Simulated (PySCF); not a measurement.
# C₂H₈GeSi₂: core binding energies at several levels of theory

Aim: compute the core binding energies of C₂H₈GeSi₂ (`[SiH3][Si@H]1C=[CH][GeH2]1`) at several levels, and see how far they spread and what each costs.

Computed with PySCF 2.14.0, with density-fitted response routines of our own, on a single molecule in the gas phase. Atoms count from 0, in the outputs and in this text.

## (1) Starting geometry

13 atoms, charge 0, multiplicity 1; geometry from: GFN2-xTB. The atoms were then displaced at random by about 0.01 Å, so the start is not that level's minimum.

Bonds of the start (Å): Si0–Si1 2.34, Si1–C2 1.90, C2–C3 1.30, C3–Ge4 1.97, Ge4–Si1 2.40, Si0–H5 1.49, Si0–H6 1.46, Si0–H7 1.44, Si1–H8 1.45, C2–H9 1.09, C3–H10 1.12, Ge4–H11 1.51, Ge4–H12 1.54.

## (2) Optimising the geometry at PBE0-D3(BJ)/def2-SVP

Job settings and geometry (Å):

```
{"job": {"xc": "PBE0", "basis": "def2-SVP", "d3": "d3bj", "grid": 1, "shake": 0.01, "kind": "geom"}, "charge": 0, "multiplicity": 1}
Si     2.407230     0.499930    -0.226240
Si     0.250220    -0.165980    -0.823850
C     -0.630470    -1.442210     0.270410
C     -1.668910    -0.856170     0.787380
Ge    -1.685330     0.958090     0.028770
H      2.723090     1.800140    -0.878770
H      2.540270     0.709310     1.214940
H      3.415550    -0.440870    -0.653080
H      0.088920    -0.503240    -2.228150
H     -0.311370    -2.460540     0.505020
H     -2.387480    -1.375850     1.471120
H     -3.003680     1.266060    -0.641510
H     -1.732190     1.994440     1.163640
```

Launch:

```sh
> OMP_NUM_THREADS=1 python probes_run.py task.json out
```

One launch serves the whole session: the jobs run in the order shown.

The program printed:

```text
step   0  E = -2735.86020799  max force = 0.060226
step   1  E = -2735.87172126  max force = 0.010386
step   2  E = -2735.87207936  max force = 0.002730
step   3  E = -2735.87215145  max force = 0.002064
step   4  E = -2735.87219458  max force = 0.001343
step   5  E = -2735.87224211  max force = 0.000893
step   6  E = -2735.87227830  max force = 0.000609
step   7  E = -2735.87230808  max force = 0.000579
step   8  E = -2735.87232259  max force = 0.000463
step   9  E = -2735.87233018  max force = 0.000441
optimisation converged
```

Run time: 2.2 min. Hardware: 1 thread of Arm Neoverse N1, shared host; peak memory 0.55 GiB.

Along the way:

| step | energy from step 0 (eV) | largest force component (eV/Å) |
| --- | --- | --- |
| 0 | 0.0000 | 3.0969 |
| 1 | -0.3133 | 0.5341 |
| 2 | -0.3230 | 0.1404 |
| 3 | -0.3250 | 0.1061 |
| 4 | -0.3262 | 0.0691 |
| 5 | -0.3275 | 0.0459 |
| 6 | -0.3284 | 0.0313 |
| 7 | -0.3293 | 0.0298 |
| 8 | -0.3297 | 0.0238 |
| 9 | -0.3299 | 0.0227 |

Distances of close pairs at the start and the end, largest changes first:

| bond | before (Å) | after (Å) | change (Å) |
| --- | --- | --- | --- |
| Si0–H7 | 1.444 | 1.497 | +0.053 |
| C2–C3 | 1.300 | 1.353 | +0.053 |
| Si1–H8 | 1.453 | 1.499 | +0.045 |
| Si0–H6 | 1.462 | 1.496 | +0.033 |
| Ge4–H11 | 1.511 | 1.541 | +0.030 |
| C3–H10 | 1.120 | 1.098 | -0.022 |
| Si0–H5 | 1.489 | 1.497 | +0.008 |
| Si0–Si1 | 2.335 | 2.343 | +0.007 |

The end geometry stands in the next job.

| at the end point | value |
| --- | --- |
| point group (found at 0.08 Å tolerance) | C1 |
| rotational constants (GHz, main isotopes) | 3.488, 1.136, 0.975 |
| dipole moment (D) | 0.51 |

## (3) X-ray photoelectron lines: SCAN, X2C

Job settings and geometry (Å):

```
{"job": {"kind": "xps"}, "charge": 0, "multiplicity": 1}
Si     2.287477     0.542531    -0.279820
Si     0.141825    -0.162759    -0.901947
C     -0.584163    -1.483922     0.243754
C     -1.602703    -0.887988     0.905132
Ge    -1.699341     0.929830     0.160085
H      2.648263     1.806160    -0.996049
H      2.305375     0.803254     1.192959
H      3.323315    -0.490942    -0.596271
H      0.096405    -0.465306    -2.369023
H     -0.277795    -2.523366     0.422940
H     -2.202392    -1.384863     1.679475
H     -2.984308     1.226379    -0.636213
H     -1.461337     2.074905     1.164532
```

Level: delta-SCF UKS SCAN, pcX-2 on the ionised atom, pcseg-1 elsewhere, spin-free X2C.

The program printed:

```text
ground state, core basis on atom 0 (Si), 173 functions
  cycle   1  E = -2755.03571240  |g| = 3.83e-01
  cycle   2  E = -2754.96444386  |g| = 5.92e-01
  cycle   3  E = -2755.07545503  |g| = 5.98e-02
  cycle   4  E = -2755.07690367  |g| = 1.84e-02
  cycle   5  E = -2755.07704285  |g| = 5.51e-03
  cycle   6  E = -2755.07704657  |g| = 3.27e-03
  cycle   7  E = -2755.07704671  |g| = 9.42e-04
  cycle   8  E = -2755.07705070  |g| = 2.18e-04
  E(ground) = -2755.23361217 Eh
hole in Si 1s of atom 0
  cycle   1  E = -2686.15555377  |g| = 4.35e+00
  cycle   2  E = -2685.36982686  |g| = 2.44e+00
  cycle   3  E = -2683.60107508  |g| = 1.80e+00
  cycle   4  E = -2686.56611340  |g| = 9.31e-01
  cycle   5  E = -2687.16568003  |g| = 3.06e-01
  cycle   6  E = -2687.21321997  |g| = 1.37e-01
  cycle   7  E = -2687.22762056  |g| = 3.58e-02
  cycle   8  E = -2687.22823329  |g| = 1.99e-02
  cycle   9  E = -2687.22843287  |g| = 9.20e-03
  cycle  10  E = -2687.22848216  |g| = 1.38e-03
  cycle  11  E = -2687.22848397  |g| = 6.09e-04
  cycle  12  E = -2687.22848509  |g| = 3.08e-04
  E(ion) = -2687.39273324 Eh   <S^2> = 0.7527   hole on atom = 1.000   binding energy = 1846.044 eV
hole in Si 2p of atom 0
  cycle   1  E = -2750.81302222  |g| = 1.23e+00
  cycle   2  E = -2750.35303000  |g| = 1.28e+00
  cycle   3  E = -2751.01691211  |g| = 4.10e-01
  cycle   4  E = -2751.12077534  |g| = 2.15e-01
  cycle   5  E = -2751.14144494  |g| = 1.18e-01
  cycle   6  E = -2751.14956998  |g| = 3.35e-02
  cycle   7  E = -2751.15020562  |g| = 9.51e-03
  cycle   8  E = -2751.15025874  |g| = 3.84e-03
  cycle   9  E = -2751.15027003  |g| = 8.74e-04
  cycle  10  E = -2751.15027188  |g| = 5.22e-04
  cycle  11  E = -2751.15027246  |g| = 3.30e-04
  E(ion) = -2751.31838517 Eh   <S^2> = 0.7535   hole on atom = 1.002   binding energy = 106.539 eV
  2p3/2 = 106.335 eV   2p1/2 = 106.958 eV
ground state, core basis on atom 1 (Si), 173 functions
  cycle   1  E = -2755.07883681  |g| = 2.86e-01
  cycle   2  E = -2755.07883943  |g| = 3.48e-02
  cycle   3  E = -2755.07830923  |g| = 5.01e-02
  cycle   4  E = -2755.07896722  |g| = 1.72e-02
  cycle   5  E = -2755.07905080  |g| = 2.22e-03
  cycle   6  E = -2755.07905196  |g| = 3.63e-04
  E(ground) = -2755.23562299 Eh
hole in Si 1s of atom 1
  cycle   1  E = -2686.15238883  |g| = 4.35e+00
  cycle   2  E = -2685.91914492  |g| = 2.28e+00
  cycle   3  E = -2686.33310085  |g| = 1.09e+00
  cycle   4  E = -2687.03980846  |g| = 5.44e-01
  cycle   5  E = -2687.18462232  |g| = 3.08e-01
  cycle   6  E = -2687.23850196  |g| = 4.88e-02
  cycle   7  E = -2687.23965479  |g| = 2.16e-02
  cycle   8  E = -2687.23993402  |g| = 9.83e-03
  cycle   9  E = -2687.23999685  |g| = 2.62e-03
  cycle  10  E = -2687.23999795  |g| = 9.52e-04
  cycle  11  E = -2687.23999831  |g| = 5.09e-04
  cycle  12  E = -2687.23999903  |g| = 4.15e-04
  E(ion) = -2687.40393990 Eh   <S^2> = 0.7530   hole on atom = 1.000   binding energy = 1845.794 eV
hole in Si 2p of atom 1
  cycle   1  E = -2750.81064333  |g| = 1.24e+00
  cycle   2  E = -2750.39110479  |g| = 1.31e+00
  cycle   3  E = -2751.02711545  |g| = 4.34e-01
  cycle   4  E = -2751.12628155  |g| = 2.39e-01
  cycle   5  E = -2751.15574041  |g| = 9.19e-02
  cycle   6  E = -2751.16086425  |g| = 2.01e-02
  cycle   7  E = -2751.16109010  |g| = 7.99e-03
  cycle   8  E = -2751.16113163  |g| = 2.01e-03
  cycle   9  E = -2751.16113678  |g| = 7.21e-04
  cycle  10  E = -2751.16113740  |g| = 3.55e-04
  E(ion) = -2751.32848322 Eh   <S^2> = 0.7541   hole on atom = 1.002   binding energy = 106.319 eV
  2p3/2 = 106.095 eV   2p1/2 = 106.718 eV
ground state, core basis on atom 2 (C), 162 functions
  cycle   1  E = -2754.98763564  |g| = 6.14e-02
  cycle   2  E = -2754.98727756  |g| = 4.55e-02
  cycle   3  E = -2754.98738836  |g| = 4.11e-02
  cycle   4  E = -2754.98780985  |g| = 1.08e-02
  cycle   5  E = -2754.98785837  |g| = 6.87e-04
  cycle   6  E = -2754.98785302  |g| = 3.07e-04
  E(ground) = -2755.18607149 Eh
hole in C 1s of atom 2
  cycle   1  E = -2743.73139566  |g| = 1.51e+00
  cycle   2  E = -2742.03302399  |g| = 2.22e+00
  cycle   3  E = -2744.15984244  |g| = 5.00e-01
  cycle   4  E = -2744.22974605  |g| = 4.04e-01
  cycle   5  E = -2744.31791481  |g| = 1.72e-01
  cycle   6  E = -2744.33259623  |g| = 3.71e-02
  cycle   7  E = -2744.33363741  |g| = 1.09e-02
  cycle   8  E = -2744.33376938  |g| = 4.76e-03
  cycle   9  E = -2744.33382133  |g| = 3.21e-03
  cycle  10  E = -2744.33385030  |g| = 1.97e-03
  cycle  11  E = -2744.33386183  |g| = 1.08e-03
  cycle  12  E = -2744.33386432  |g| = 5.40e-04
  cycle  13  E = -2744.33386508  |g| = 2.20e-04
  E(ion) = -2744.53135062 Eh   <S^2> = 0.8116   hole on atom = 1.000   binding energy = 289.930 eV
ground state, core basis on atom 3 (C), 162 functions
  cycle   1  E = -2754.98860440  |g| = 6.06e-02
  cycle   2  E = -2754.98783718  |g| = 5.89e-02
  cycle   3  E = -2754.98823086  |g| = 4.44e-02
  cycle   4  E = -2754.98878190  |g| = 4.50e-03
  cycle   5  E = -2754.98878697  |g| = 7.86e-04
  cycle   6  E = -2754.98879192  |g| = 3.62e-04
  E(ground) = -2755.18671245 Eh
hole in C 1s of atom 3
  cycle   1  E = -2743.72578031  |g| = 1.51e+00
  cycle   2  E = -2741.80675840  |g| = 2.27e+00
  cycle   3  E = -2744.10905479  |g| = 5.63e-01
  cycle   4  E = -2744.21961806  |g| = 4.04e-01
  cycle   5  E = -2744.31925779  |g| = 1.63e-01
  cycle   6  E = -2744.33117296  |g| = 5.20e-02
  cycle   7  E = -2744.33306492  |g| = 1.24e-02
  cycle   8  E = -2744.33322588  |g| = 4.84e-03
  cycle   9  E = -2744.33328340  |g| = 3.20e-03
  cycle  10  E = -2744.33330716  |g| = 1.73e-03
  cycle  11  E = -2744.33331688  |g| = 8.17e-04
  cycle  12  E = -2744.33331959  |g| = 4.67e-04
  E(ion) = -2744.53045651 Eh   <S^2> = 0.8130   hole on atom = 1.000   binding energy = 289.971 eV
```

Run time: 68 s. Hardware: 1 thread of Arm Neoverse N1, shared host; peak memory 0.59 GiB.

The holes in one table. −ε is the ground-state orbital energy:

| hole | stands for | environment | ΔSCF (eV; 2p as the shell's mean) | −ε (eV) | ⟨S²⟩ |
| --- | --- | --- | --- | --- | --- |
| Si1s on Si0 | Si0 | silicon bonded to Si, 3 H | 1846.04 | 1793.2 | 0.753 |
| Si2p on Si0 | Si0 | silicon bonded to Si, 3 H | 106.54 | 96.1 | 0.754 |
| Si1s on Si1 | Si1 | silicon bonded to C, Ge, Si, H, in a 4-membered ring | 1845.79 | 1793.4 | 0.753 |
| Si2p on Si1 | Si1 | silicon bonded to C, Ge, Si, H, in a 4-membered ring | 106.30 | 96.2 | 0.754 |
| C1s on C2 | C2 | alkene CH | 289.93 | 273.9 | 0.812 |
| C1s on C3 | C3 | alkene CH | 289.97 | 274.1 | 0.813 |

With the spin-orbit splitting: Si0 2p3/2 106.34, 2p1/2 106.96 eV; Si1 2p3/2 106.10, 2p1/2 106.72 eV. The table gives each 2p level as the mean over the whole 2p shell (two parts 2p3/2, one part 2p1/2), which differs a little from the single hole in the log.

## (4) Core-electron binding energies: B3LYP, X2C

Settings changed since step 3:

```diff
@@ -1,2 +1,2 @@
-{"job": {"kind": "xps"}, "charge": 0, "multiplicity": 1}
+{"job": {"kind": "xps", "xc": "B3LYP"}, "charge": 0, "multiplicity": 1}
 Si     2.287477     0.542531    -0.279820
```

With the program's defaults for keys left out, this is: delta-SCF UKS B3LYP, pcX-2 on the ionised atom, pcseg-1 elsewhere, spin-free X2C.

The program printed:

```text
ground state, core basis on atom 0 (Si), 173 functions
  cycle   1  E = -2755.19906635  |g| = 3.12e-01
  cycle   2  E = -2755.17238395  |g| = 4.23e-01
  cycle   3  E = -2755.22609242  |g| = 3.88e-02
  cycle   4  E = -2755.22660136  |g| = 1.16e-02
  cycle   5  E = -2755.22664157  |g| = 6.36e-03
  cycle   6  E = -2755.22665097  |g| = 1.89e-03
  cycle   7  E = -2755.22665419  |g| = 2.72e-04
  E(ground) = -2755.23021816 Eh
hole in Si 1s of atom 0
  cycle   1  E = -2686.34270368  |g| = 4.39e+00
  cycle   2  E = -2686.51146205  |g| = 2.07e+00
  cycle   3  E = -2687.10309729  |g| = 7.06e-01
  cycle   4  E = -2687.35434178  |g| = 3.49e-01
  cycle   5  E = -2687.42156893  |g| = 1.63e-01
  cycle   6  E = -2687.43560913  |g| = 3.82e-02
  cycle   7  E = -2687.43624513  |g| = 1.77e-02
  cycle   8  E = -2687.43642382  |g| = 3.25e-03
  cycle   9  E = -2687.43643062  |g| = 3.90e-04
  E(ion) = -2687.43999532 Eh   <S^2> = 0.7519   hole on atom = 1.000   binding energy = 1844.666 eV
hole in Si 2p of atom 0
  cycle   1  E = -2750.97039150  |g| = 1.22e+00
  cycle   2  E = -2750.87620942  |g| = 1.05e+00
  cycle   3  E = -2751.27141579  |g| = 2.38e-01
  cycle   4  E = -2751.30280695  |g| = 1.31e-01
  cycle   5  E = -2751.31151403  |g| = 5.64e-02
  cycle   6  E = -2751.31324468  |g| = 1.44e-02
  cycle   7  E = -2751.31335807  |g| = 3.02e-03
  cycle   8  E = -2751.31336333  |g| = 8.66e-04
  cycle   9  E = -2751.31336362  |g| = 2.02e-04
  E(ion) = -2751.31692197 Eh   <S^2> = 0.7529   hole on atom = 1.002   binding energy = 106.486 eV
  2p3/2 = 106.278 eV   2p1/2 = 106.896 eV
ground state, core basis on atom 1 (Si), 173 functions
  cycle   1  E = -2755.22752731  |g| = 1.62e-01
  cycle   2  E = -2755.22754869  |g| = 3.40e-02
  cycle   3  E = -2755.22743661  |g| = 3.27e-02
  cycle   4  E = -2755.22768231  |g| = 1.32e-02
  cycle   5  E = -2755.22772753  |g| = 1.63e-03
  cycle   6  E = -2755.22772571  |g| = 8.97e-05
  E(ground) = -2755.23134109 Eh
hole in Si 1s of atom 1
  cycle   1  E = -2686.33946120  |g| = 4.39e+00
  cycle   2  E = -2686.37683421  |g| = 2.17e+00
  cycle   3  E = -2686.92683441  |g| = 8.73e-01
  cycle   4  E = -2687.32760789  |g| = 4.32e-01
  cycle   5  E = -2687.42606127  |g| = 2.05e-01
  cycle   6  E = -2687.44831149  |g| = 2.40e-02
  cycle   7  E = -2687.44853807  |g| = 1.36e-02
  cycle   8  E = -2687.44865527  |g| = 1.73e-03
  cycle   9  E = -2687.44865501  |g| = 4.97e-04
  E(ion) = -2687.45224853 Eh   <S^2> = 0.7521   hole on atom = 1.000   binding energy = 1844.363 eV
hole in Si 2p of atom 1
  cycle   1  E = -2750.96750156  |g| = 1.24e+00
  cycle   2  E = -2750.75316314  |g| = 1.18e+00
  cycle   3  E = -2751.26083319  |g| = 3.06e-01
  cycle   4  E = -2751.30773711  |g| = 1.71e-01
  cycle   5  E = -2751.32246215  |g| = 5.99e-02
  cycle   6  E = -2751.32447656  |g| = 1.09e-02
  cycle   7  E = -2751.32454865  |g| = 1.83e-03
  cycle   8  E = -2751.32455287  |g| = 4.85e-04
  E(ion) = -2751.32813996 Eh   <S^2> = 0.7539   hole on atom = 1.002   binding energy = 106.212 eV
  2p3/2 = 105.982 eV   2p1/2 = 106.600 eV
ground state, core basis on atom 2 (C), 162 functions
  cycle   1  E = -2755.16452900  |g| = 4.37e-02
  cycle   2  E = -2755.16440636  |g| = 2.67e-02
  cycle   3  E = -2755.16446654  |g| = 2.35e-02
  cycle   4  E = -2755.16461322  |g| = 5.28e-03
  cycle   5  E = -2755.16462209  |g| = 5.90e-04
  cycle   6  E = -2755.16462194  |g| = 1.18e-04
  E(ground) = -2755.16805396 Eh
hole in C 1s of atom 2
  cycle   1  E = -2743.91511952  |g| = 1.52e+00
  cycle   2  E = -2742.77515591  |g| = 2.05e+00
  cycle   3  E = -2744.43466593  |g| = 3.50e-01
  cycle   4  E = -2744.49336106  |g| = 1.42e-01
  cycle   5  E = -2744.50688935  |g| = 3.95e-02
  cycle   6  E = -2744.50768005  |g| = 1.10e-02
  cycle   7  E = -2744.50775799  |g| = 5.54e-03
  cycle   8  E = -2744.50779482  |g| = 2.12e-03
  cycle   9  E = -2744.50781034  |g| = 1.16e-03
  cycle  10  E = -2744.50781461  |g| = 4.48e-04
  E(ion) = -2744.51128417 Eh   <S^2> = 0.7760   hole on atom = 1.000   binding energy = 289.985 eV
ground state, core basis on atom 3 (C), 162 functions
  cycle   1  E = -2755.16535969  |g| = 4.49e-02
  cycle   2  E = -2755.16505736  |g| = 3.96e-02
  cycle   3  E = -2755.16527540  |g| = 2.67e-02
  cycle   4  E = -2755.16546488  |g| = 2.13e-03
  cycle   5  E = -2755.16546432  |g| = 3.09e-04
  E(ground) = -2755.16870267 Eh
hole in C 1s of atom 3
  cycle   1  E = -2743.90839650  |g| = 1.52e+00
  cycle   2  E = -2742.40145399  |g| = 2.18e+00
  cycle   3  E = -2744.38383013  |g| = 4.29e-01
  cycle   4  E = -2744.46085731  |g| = 2.57e-01
  cycle   5  E = -2744.50208473  |g| = 1.02e-01
  cycle   6  E = -2744.50681050  |g| = 2.05e-02
  cycle   7  E = -2744.50712581  |g| = 6.30e-03
  cycle   8  E = -2744.50717527  |g| = 2.17e-03
  cycle   9  E = -2744.50719355  |g| = 1.26e-03
  cycle  10  E = -2744.50719817  |g| = 3.60e-04
  E(ion) = -2744.51054260 Eh   <S^2> = 0.7783   hole on atom = 1.000   binding energy = 290.023 eV
```

It took 1.7 min on 1 thread of Arm Neoverse N1, shared host; peak memory 0.71 GiB.

The holes in one table. −ε is the ground-state orbital energy:

| hole | stands for | environment | ΔSCF (eV; 2p as the shell's mean) | −ε (eV) | ⟨S²⟩ |
| --- | --- | --- | --- | --- | --- |
| Si1s on Si0 | Si0 | silicon bonded to Si, 3 H | 1844.67 | 1802.8 | 0.752 |
| Si2p on Si0 | Si0 | silicon bonded to Si, 3 H | 106.48 | 98.7 | 0.753 |
| Si1s on Si1 | Si1 | silicon bonded to C, Ge, Si, H, in a 4-membered ring | 1844.36 | 1802.9 | 0.752 |
| Si2p on Si1 | Si1 | silicon bonded to C, Ge, Si, H, in a 4-membered ring | 106.19 | 98.8 | 0.754 |
| C1s on C2 | C2 | alkene CH | 289.99 | 277.2 | 0.776 |
| C1s on C3 | C3 | alkene CH | 290.02 | 277.4 | 0.778 |

With the spin-orbit splitting: Si0 2p3/2 106.28, 2p1/2 106.90 eV; Si1 2p3/2 105.98, 2p1/2 106.60 eV. The table gives each 2p level as the mean over the whole 2p shell (two parts 2p3/2, one part 2p1/2), which differs a little from the single hole in the log.

(Part 1 of 4 ends here.)
